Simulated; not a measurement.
# Zn3H2: one candidate structure, part 3 of 4

Where does Zn3H2 go from the start given, tetradymite type (R-3m, No. 166)?

DFT PBE, scalar-relativistic, plane waves, PAW. The steps go on from the part before.

## 4. The relaxation

Input file input.yaml:

```yaml
crystal:
  lattice:
    - [1.4473256778, 0.8356138697, 8.8921853122]
    - [-1.4473256778, 0.8356138697, 8.8921853122]
    - [0.0, -1.6712277394, 8.8921853122]
  atoms:
    - { symbol: Zn, position: [0.0, 0.0, 0.0] }
    - { symbol: Zn, position: [0.2533171527, 0.2533171527, 0.2533171527] }
    - { symbol: Zn, position: [0.7466828473, 0.7466828473, 0.7466828473] }
    - { symbol: H, position: [0.4461009198, 0.4461009198, 0.4461009198] }
    - { symbol: H, position: [0.5538990802, 0.5538990802, 0.5538990802] }
basis:
  ecutwfc: 420
kpoints:
  mp_grid: { grid: [12, 12, 12] }
hamiltonian:
  xc: pbe
scf:
  occupations: { method: gaussian, width: 0.1 }
output:
  forces: true
  stress: true
  eigenvalues: true
relax:
  adjacent_minimum: "off"
  f_tol: 0.01
  max_steps: 80
  cell: { stress_tol: 0.05 }
```

Started as:

```console
$ dft run input.yaml --threads 1 --pin off --max-ram 2560MiB --backend cpu --events-out ev --progress --plain --runs-dir out
```

The log of the run:

```text
Warning: RAYON_NUM_THREADS=1 ignored (pool sized by the plan → 1); use --threads N
basis.fft_grid_basis auto: the FFT boxes are laid along the combinations [[1, 0, -1], [0, 1, -1], [0, 0, 1]] of the cell's own vectors, 2.895, 2.895 and 9.048 Å long. The dense box has 20×20×64 points. Along the cell's own vectors, as sized, it would have 64×64×64, 10.24 times as many. Of the 12 symmetry operations that the crystal satisfies within crystal.symmetry.tolerance (time reversal apart; of a slab, those that keep its plane) the dense box along the cell's own vectors carries 12, and the one as laid loses 8 of those. basis.fft_grid_basis: typed keeps the cell's own vectors: state it where this run's energies or levels are differenced outside the engine with another run's, or held beside a run that keeps those vectors.
Engine: dft, aarch64-unknown-linux-gnu
Pseudopotentials: kind: paw
Pseudopotential: Zn, paw, valence charge 12, recommended cutoff 420 eV (normal), Zn.paw
Pseudopotential: H, paw, valence charge 1, recommended cutoff 420 eV (normal), H.paw
Functional definition: PBE
  parameter kappa = 0.804
  parameter beta = 0.06672455060314922
  exchange = pbe_x(kappa = kappa, mu = beta*pi^2/3)
  correlation = pbe_c(beta = beta)
Crystal: 5 atoms, lattice volume = 64.526 Å³
Basis set: ecut = 420 eV, 1259 PW (Γ), FFT grids on a1−a3, a2−a3, a3, exchange–correlation on 40×40×128 points (8 copies of the dense FFT grid, shifted against one another)
Bands: 24, of which v1, the nominal top of the filled ones, is band 19 counted from 1 (18 counted from 0)
Symmetry: 12 space group operations
Space group: R-3m (ITA 166), of the structure as read, at distance tolerance 4.0e-5 Å
k-points: 189 of 1728
Non-local potential: Zn, projectors of the file, l = 0: 2, l = 1: 2, l = 2: 3, l = 3: 1
Non-local potential: H, projectors of the file, l = 0: 2, l = 1: 1
PAW form: soft (Blöchl's): semilocal exchange-correlation on the pseudo side does not see the compensation charge
PAW one-centre angular grid: Zn, 590 points (default); XC on 64 Gauss nodes
PAW one-centre angular grid: H, 110 points (default); XC on 64 Gauss nodes
Initial density: superposition of atomic densities (neutral atoms: chi_scale 0, normalization atom), corrected by the library's trained network
Initial wavefunctions: pseudopotential atomic-orbital guess
Functional: x = pbe(κ = 0.804, μ = 0.2195149727645171), c = pbe(β = 0.06672455060314922)
SCF iter   1: F=—  HF=-9987.626217 eV  |F-HF|=—  |Δ(HF+E_count)|=         —  Δρ=3.31e-3  dr2=4.52e-3  ethr=1.77e-3  ⟨swp⟩=5.9  Hψ=20435  notcnv=0
preconditioner: auto → LDOS  [metal: Δε(μ)=0.006 eV  Ē_g=11.191 eV  σ=0.100 eV  W_gap=0.04  n_scr=6 (ndim 8)  ℏωp=28.5 eV  f_vac=0.123  D(μ)=1.00/eV (n_scr^D=4)  β→1.0]
SCF iter   2: F=—  HF=-9987.628463 eV  |F-HF|=—  |Δ(HF+E_count)|=   2.25e-3  Δρ=3.19e-3  dr2=4.53e-3  ethr=1.19e-5  ⟨swp⟩=2.0  Hψ=9691  notcnv=0  defer=1
SCF iter   3: F=—  HF=-9987.627181 eV  |F-HF|=—  |Δ(HF+E_count)|=   1.28e-3  Δρ=1.91e-3  dr2=1.47e-3  ethr=1.19e-5  ⟨swp⟩=2.0  Hψ=8003  notcnv=0  defer=1
SCF iter   4: F=—  HF=-9987.626566 eV  |F-HF|=—  |Δ(HF+E_count)|=   6.15e-4  Δρ=4.92e-4  dr2=1.17e-4  ethr=3.87e-6  ⟨swp⟩=2.0  Hψ=7564  notcnv=0
SCF iter   5: F=—  HF=-9987.626522 eV  |F-HF|=—  |Δ(HF+E_count)|=   4.39e-5  Δρ=1.39e-4  dr2=8.64e-6  ethr=3.09e-7  ⟨swp⟩=2.1  Hψ=7527  notcnv=0
SCF iter   6: F=—  HF=-9987.626504 eV  |F-HF|=—  |Δ(HF+E_count)|=   1.80e-5  Δρ=2.30e-5  dr2=2.46e-7  ethr=2.27e-8  ⟨swp⟩=2.0  Hψ=7479  notcnv=0
SCF iter   7: F=-9987.626504 eV  HF=-9987.626504 eV  |F-HF|=3.72e-9  |Δ(HF+E_count)|=   2.86e-7  Δρ=4.61e-6  dr2=1.35e-8  ethr=2.63e-10  ⟨swp⟩=8.2  Hψ=22974  notcnv=0
SCF 1 converged in 7 iterations: F = -9987.626504 eV  dr2 = 1.35e-8
relax step   1: F+E_penalty+E_count = -9987.62650399 eV  Δ(F+E_penalty+E_count) = +0.000e0 eV  max|allowed force component| = 6.699e-2 eV/Å  Δτ_max = 0.0000 Å  P = -0.555 GPa  Ω = 64.526 Å³  (7 SCF iters, dr2 threshold 1.00e-7 eV, accepted)
Crystal: 5 atoms, lattice volume = 63.381 Å³
Basis set: ecut = 420 eV, 1243 PW (Γ), FFT grids on a1−a3, a2−a3, a3, exchange–correlation on 40×40×128 points (8 copies of the dense FFT grid, shifted against one another)
Initial density: handed on by an earlier stage of this run
Initial wavefunctions: those handed on with the density
iter 1 solved again at ethr=7.88e-6 eV; its pass at ethr=3.10e-3 eV (dr2=2.99e-3 eV) is discarded
SCF iter   1: F=—  HF=-9987.640185 eV  |F-HF|=—  |Δ(HF+E_count)|=         —  Δρ=2.59e-3  dr2=2.98e-3  ethr=7.88e-6  ⟨swp⟩=1.8  Hψ=26943  notcnv=0
preconditioner: auto → LDOS  [metal: Δε(μ)=0.012 eV  Ē_g=11.268 eV  σ=0.100 eV  W_gap=0.07  n_scr=6 (ndim 8)  ℏωp=28.8 eV  f_vac=0.117  D(μ)=1.20/eV (n_scr^D=4)  β→1.0]
SCF iter   2: F=—  HF=-9987.640289 eV  |F-HF|=—  |Δ(HF+E_count)|=   1.04e-4  Δρ=1.79e-3  dr2=1.19e-3  ethr=7.83e-6  ⟨swp⟩=2.0  Hψ=8116  notcnv=0
SCF iter   3: F=—  HF=-9987.640088 eV  |F-HF|=—  |Δ(HF+E_count)|=   2.01e-4  Δρ=1.29e-3  dr2=6.10e-4  ethr=3.14e-6  ⟨swp⟩=2.0  Hψ=8127  notcnv=0
SCF iter   4: F=—  HF=-9987.639809 eV  |F-HF|=—  |Δ(HF+E_count)|=   2.79e-4  Δρ=4.48e-4  dr2=7.74e-5  ethr=1.61e-6  ⟨swp⟩=2.0  Hψ=7113  notcnv=0
SCF iter   5: F=—  HF=-9987.639764 eV  |F-HF|=—  |Δ(HF+E_count)|=   4.51e-5  Δρ=1.28e-4  dr2=6.34e-6  ethr=2.04e-7  ⟨swp⟩=2.0  Hψ=7525  notcnv=0
SCF iter   6: F=-9987.639761 eV  HF=-9987.639762 eV  |F-HF|=5.80e-7  |Δ(HF+E_count)|=   2.46e-6  Δρ=3.24e-5  dr2=4.12e-7  ethr=1.32e-9  ⟨swp⟩=4.8  Hψ=25359  notcnv=0
SCF 2 converged in 6 iterations: F = -9987.639761 eV  dr2 = 4.12e-7
relax step   2: F+E_penalty+E_count = -9987.63976101 eV  Δ(F+E_penalty+E_count) = -1.326e-2 eV  max|allowed force component| = 4.363e-2 eV/Å  Δτ_max = 0.0445 Å  P = -0.123 GPa  Ω = 63.381 Å³  energy of the carried Pulay correction = +1.225e-3 eV  (6 SCF iters, dr2 threshold 5.00e-7 eV, accepted)
Crystal: 5 atoms, lattice volume = 63.704 Å³
Basis set: ecut = 420 eV, 1255 PW (Γ), FFT grids on a1−a3, a2−a3, a3, exchange–correlation on 40×40×128 points (8 copies of the dense FFT grid, shifted against one another)
iter 1 solved again at ethr=2.60e-6 eV; its pass at ethr=3.10e-3 eV (dr2=9.86e-4 eV) is discarded
SCF iter   1: F=—  HF=-9987.640545 eV  |F-HF|=—  |Δ(HF+E_count)|=         —  Δρ=1.61e-3  dr2=1.08e-3  ethr=2.60e-6  ⟨swp⟩=2.0  Hψ=24075  notcnv=0
preconditioner: auto → LDOS  [metal: Δε(μ)=0.005 eV  Ē_g=11.289 eV  σ=0.100 eV  W_gap=0.03  n_scr=6 (ndim 8)  ℏωp=28.7 eV  f_vac=0.124  D(μ)=1.17/eV (n_scr^D=4)  β→1.0]
SCF iter   2: F=—  HF=-9987.640446 eV  |F-HF|=—  |Δ(HF+E_count)|=   9.86e-5  Δρ=5.00e-4  dr2=1.88e-4  ethr=2.60e-6  ⟨swp⟩=2.0  Hψ=8128  notcnv=0
SCF iter   3: F=—  HF=-9987.640435 eV  |F-HF|=—  |Δ(HF+E_count)|=   1.12e-5  Δρ=5.46e-4  dr2=1.14e-4  ethr=4.95e-7  ⟨swp⟩=2.0  Hψ=8136  notcnv=0
SCF iter   4: F=—  HF=-9987.640384 eV  |F-HF|=—  |Δ(HF+E_count)|=   5.07e-5  Δρ=1.08e-4  dr2=7.98e-6  ethr=3.00e-7  ⟨swp⟩=2.0  Hψ=7606  notcnv=0
SCF iter   5: F=—  HF=-9987.640382 eV  |F-HF|=—  |Δ(HF+E_count)|=   2.01e-6  Δρ=3.90e-5  dr2=6.42e-7  ethr=2.10e-8  ⟨swp⟩=2.2  Hψ=7764  notcnv=0
SCF iter   6: F=—  HF=-9987.640382 eV  |F-HF|=—  |Δ(HF+E_count)|=   5.81e-8  Δρ=2.67e-5  dr2=2.40e-7  ethr=5.31e-10  ⟨swp⟩=6.0  Hψ=23745  notcnv=0
SCF iter   7: F=-9987.640382 eV  HF=-9987.640382 eV  |F-HF|=6.20e-10  |Δ(HF+E_count)|=   1.21e-7  Δρ=3.19e-6  dr2=3.73e-9  ethr=5.31e-10  ⟨swp⟩=5.5  Hψ=19087  notcnv=0
SCF 3 converged in 7 iterations: F = -9987.640382 eV  dr2 = 3.73e-9
relax step   3: F+E_penalty+E_count = -9987.64038191 eV  Δ(F+E_penalty+E_count) = -6.209e-4 eV  max|allowed force component| = 5.139e-3 eV/Å  Δτ_max = 0.0273 Å  P = +0.048 GPa  Ω = 63.704 Å³  energy of the carried Pulay correction = +8.770e-4 eV  (7 SCF iters, dr2 threshold 2.02e-7 eV, accepted)
[... 12 lines left out ...]
relax step   4: F+E_penalty+E_count = -9987.64028163 eV  Δ(F+E_penalty+E_count) = +1.003e-4 eV  max|allowed force component| = 4.672e-3 eV/Å  Δτ_max = 0.0174 Å  P = +0.076 GPa  Ω = 64.019 Å³  energy of the carried Pulay correction = +5.401e-4 eV  (7 SCF iters, dr2 threshold 3.68e-8 eV, accepted)
[... 11 lines left out ...]
relax step   5: F+E_penalty+E_count = -9987.64011410 eV  Δ(F+E_penalty+E_count) = +1.675e-4 eV  max|allowed force component| = 1.633e-3 eV/Å  Δτ_max = 0.0111 Å  P = +0.016 GPa  Ω = 64.317 Å³  energy of the carried Pulay correction = +2.211e-4 eV  (6 SCF iters, dr2 threshold 6.10e-8 eV, accepted)
[... 14 lines left out ...]
relax step   6: F+E_penalty+E_count = -9987.63978336 eV  Δ(F+E_penalty+E_count) = +3.307e-4 eV  max|allowed force component| = 8.093e-4 eV/Å  Δτ_max = 0.0175 Å  P = -0.004 GPa  Ω = 64.705 Å³  energy of the carried Pulay correction = -1.905e-4 eV  (9 SCF iters, accepted)
[... 12 lines left out ...]
relax step   7: F+E_penalty+E_count = -9987.63968782 eV  Δ(F+E_penalty+E_count) = +9.554e-5 eV  max|allowed force component| = 2.101e-4 eV/Å  Δτ_max = 0.0046 Å  P = -0.000 GPa  Ω = 64.800 Å³  energy of the carried Pulay correction = -2.902e-4 eV  (8 SCF iters, accepted)
Initial wavefunctions: pseudopotential atomic-orbital guess (no wavefunctions were taken with the density)
iter 1 solved again at ethr=2.81e-8 eV; its pass at ethr=3.10e-3 eV (dr2=1.07e-5 eV) is discarded
SCF iter   1: F=—  HF=-9987.636794 eV  |F-HF|=—  |Δ(HF+E_count)|=         —  Δρ=4.30e-4  dr2=3.19e-6  ethr=2.81e-8  ⟨swp⟩=4.0  Hψ=35272  notcnv=0
preconditioner: auto → LDOS  [metal: Δε(μ)=0.004 eV  Ē_g=11.258 eV  σ=0.100 eV  W_gap=0.02  n_scr=6 (ndim 8)  ℏωp=28.4 eV  f_vac=0.137  D(μ)=1.22/eV (n_scr^D=4)  β→1.0]
SCF iter   2: F=—  HF=-9987.639854 eV  |F-HF|=—  |Δ(HF+E_count)|=   3.06e-3  Δρ=1.40e-5  dr2=5.07e-7  ethr=8.40e-9  ⟨swp⟩=2.1  Hψ=8184  notcnv=0
SCF iter   3: F=—  HF=-9987.639855 eV  |F-HF|=—  |Δ(HF+E_count)|=   8.47e-8  Δρ=1.14e-5  dr2=5.79e-8  ethr=1.33e-9  ⟨swp⟩=2.0  Hψ=7679  notcnv=0
SCF iter   4: F=—  HF=-9987.639855 eV  |F-HF|=—  |Δ(HF+E_count)|=   2.36e-8  Δρ=1.22e-5  dr2=5.64e-8  ethr=1.52e-10  ⟨swp⟩=2.0  Hψ=8132  notcnv=0
SCF iter   5: F=—  HF=-9987.639855 eV  |F-HF|=—  |Δ(HF+E_count)|=   1.91e-8  Δρ=3.80e-6  dr2=7.38e-9  ethr=1.48e-10  ⟨swp⟩=2.0  Hψ=7055  notcnv=0
SCF iter   6: F=—  HF=-9987.639855 eV  |F-HF|=—  |Δ(HF+E_count)|=   3.05e-9  Δρ=1.01e-6  dr2=4.89e-10  ethr=1.94e-11  ⟨swp⟩=2.0  Hψ=7543  notcnv=0
SCF iter   7: F=—  HF=-9987.639855 eV  |F-HF|=—  |Δ(HF+E_count)|=  2.31e-10  Δρ=4.11e-7  dr2=6.32e-11  ethr=1.29e-12  ⟨swp⟩=2.0  Hψ=8025  notcnv=0
SCF iter   8: F=-9987.639855 eV  HF=-9987.639855 eV  |F-HF|=5.46e-12  |Δ(HF+E_count)|=  2.55e-11  Δρ=3.94e-8  dr2=6.50e-13  ethr=1.00e-12  ⟨swp⟩=4.9  Hψ=18080  notcnv=0
SCF 8 converged in 8 iterations: F = -9987.639855 eV  dr2 = 6.50e-13
relax step   8: F+E_penalty+E_count = -9987.63985461 eV  Δ(F+E_penalty+E_count) = -1.668e-4 eV  max|allowed force component| = 2.304e-4 eV/Å  Δτ_max = 0.0000 Å  P = +0.002 GPa  Ω = 64.800 Å³  stress off target by 4.05e-3 GPa  SCF on the basis re-selected at this cell (its energy is not comparable with the rows above)  (8 SCF iters)
basis re-selected at this cell: Δ(F+E_penalty+E_count) = -1.668e-4 eV, ΔP = +0.002 GPa vs the last step (what re-selecting the basis moved, of the pressure what is left beyond the Pulay correction that the steps carried, after the strain that the cell walked since its last selection, with what the two solves' SCF thresholds leave and, on support functions, any second-order correction that the steps lacked; it is no measure of the basis error at this ecutwfc). This SCF's stress stands 4.05e-3 GPa from its target on what of the cell is left free (relax.cell.stress_tol is 5.00e-2 GPa) and its largest allowed force component is 2.30e-4 eV/Å (relax.f_tol is 1.00e-2 eV/Å): within both
SCF converged after 8 iterations
Free energy (F): -9987.639855 eV
Harris-Foulkes:  -9987.639855 eV  (|F-HF|=5.46e-12)
Internal energy: -9987.633760 eV  (E = F + TS)
E sigma→0 (E₀):  -9987.636807 eV
Entropy (-TS):   -0.006095 eV (-1.219 meV/atom)
Fermi energy:    7.073368 eV
--- Per-component energies (eV) ---
  E_band       = 13.587815
  E_kinetic    = 418.517423
  E_local      = -6890.821920  (includes V_loc(G=0)·N_el)
  E_nonlocal   = 1836.913482
  E_hartree    = 3004.093711
  E_xc         = -429.807021
  E_vxc        = -179.384072  (∫ρ·V_xc dr)
  E_paw        = -5477.408044  (= ΣΔE_a)
  E_vpaw       = -1179.821180  (= ΣTr[D̂ρ^β])
  E_aug_tail   = -0.003354  (compensation charges beyond the density's cutoff)
  E_ewald      = -2449.118037
  E_smearing   = -0.006095  (= −TS)
  E_closure    = 0.000000  (closes the sum)
  Σ components = -9987.639855   (vs F -9987.639855, Δ=0.00e0)
--- Forces (eV/Å), atoms counted from 1 ---
  atom   1  Zn    -0.00000000     0.00000000     0.00000000
  atom   2  Zn    -0.00000000    -0.00000000     0.00002100
  atom   3  Zn     0.00000000     0.00000000    -0.00002100
  atom   4  H     -0.00000000    -0.00000000     0.00023035
  atom   5  H      0.00000000     0.00000000    -0.00023035
  max |Σ_I F_I| component: 2.71e-20 eV/Å
--- Stress (GPa, compression-positive) ---
        0.000581      -0.000000      -0.000000
       -0.000000       0.000581       0.000000
       -0.000000       0.000000       0.004052
  P = ⅓ Tr σ = 0.0017 GPa (0.017 kbar)
--- Band table (eV; the first three rows and the last of 189) ---
  k-point 0: bands = ["-3.2071", "-2.5244", "-1.1876", "-0.4701", "-0.4701", "-0.4235", "-0.4235", "-0.2791", "-0.2791", "-0.2289", "-0.2162", "-0.0648", "-0.0648", "0.0308", "0.0308", "0.2929", "0.2929", "0.7024", "4.0285", "8.8205", "14.4540", "15.9088", "19.1124", "19.4992"]
  k-point 1: bands = ["-3.0373", "-2.3763", "-1.1138", "-0.5000", "-0.4712", "-0.4390", "-0.3898", "-0.3408", "-0.2627", "-0.2267", "-0.1751", "-0.1538", "-0.0820", "0.0186", "0.0467", "0.2467", "0.2951", "0.9418", "4.2795", "8.9626", "14.4459", "15.9882", "18.0715", "18.5415"]
  k-point 2: bands = ["-2.5459", "-1.9689", "-0.9451", "-0.5988", "-0.5398", "-0.4159", "-0.3615", "-0.3424", "-0.2968", "-0.2236", "-0.1847", "-0.1553", "-0.1142", "-0.0104", "0.0928", "0.2487", "0.2998", "1.5012", "4.9556", "9.3940", "14.0177", "15.0250", "16.3405", "16.5840"]
  k-point 188: bands = ["-3.1294", "-2.6516", "-1.1781", "-0.4702", "-0.4702", "-0.4235", "-0.4235", "-0.2921", "-0.2790", "-0.2790", "-0.2224", "-0.0650", "-0.0650", "0.0309", "0.0309", "0.2929", "0.2929", "1.0368", "3.5223", "10.3048", "11.7502", "17.4149", "19.0716", "21.2548"]
--- Relaxed structure (7 steps of the walk, 7 accepted, 1 SCFs on fresh bases) ---
  F+E_penalty+E_count = -9987.63985461 eV   max|allowed force component| = 2.304e-4 eV/Å   (the final SCF, on the basis selected at the relaxed cell)
  cell:  # Å, volume = 64.7996 Å³
    - [1.429277898814041, 0.8251939796270674, 9.156897630495335]
    - [-1.429277898814041, 0.8251939796270674, 9.156897630495335]
    - [4.3651660022663566e-33, -1.6503879592541377, 9.156897630495335]
  atoms:
    - { symbol: Zn, position: [-5.20224118915375e-20, -5.2022411891537165e-20, -5.202241189153795e-20] }
    - { symbol: Zn, position: [0.2544351018841835, 0.2544351018841835, 0.2544351018841835] }
    - { symbol: Zn, position: [0.7455648981158164, 0.7455648981158164, 0.7455648981158164] }
    - { symbol: H, position: [0.4448534872679809, 0.4448534872679809, 0.4448534872679809] }
    - { symbol: H, position: [0.555146512732019, 0.555146512732019, 0.5551465127320189] }
```

Wall time 2.5 min (1 thread of Arm Neoverse V2, shared host); peak memory 0.51 GiB.

Step by step:

```csv
step,E - E(step 1) (eV/cell),largest force component (eV/Å),pressure (GPa),volume (Å³)
1,0.0000,0.0670,-0.55,64.53
2,-0.0133,0.0436,-0.12,63.38
3,-0.0139,0.0051,0.05,63.70
4,-0.0138,0.0047,0.08,64.02
5,-0.0136,0.0016,0.02,64.32
6,-0.0133,0.0008,0.00,64.71
7,-0.0132,0.0002,0.00,64.80
8,-0.0134,0.0002,0.00,64.80
```

Step 1 is the start. Step 8 repeats the geometry before it on a plane-wave basis chosen anew for that cell, so its energy need not be comparable with the rows above.

Lengths and angles in the start's conventional setting:

|  | before | after | change |
| --- | --- | --- | --- |
| a (Å) | 2.895 | 2.859 | -1.2 % |
| b (Å) | 2.895 | 2.859 | -1.2 % |
| c (Å) | 26.677 | 27.471 | +3.0 % |
| volume (Å³/atom) | 12.91 | 12.96 | +0.4 % |
| shortest distance (Å) | 1.886 | 1.878 | -0.4 % |
| space group (0.01 Å) | R-3m | R-3m | same |

Forces and stress were held to the start's 12 operations: a distortion of lower symmetry was not tested.

(Part 3 of 4 ends here.)
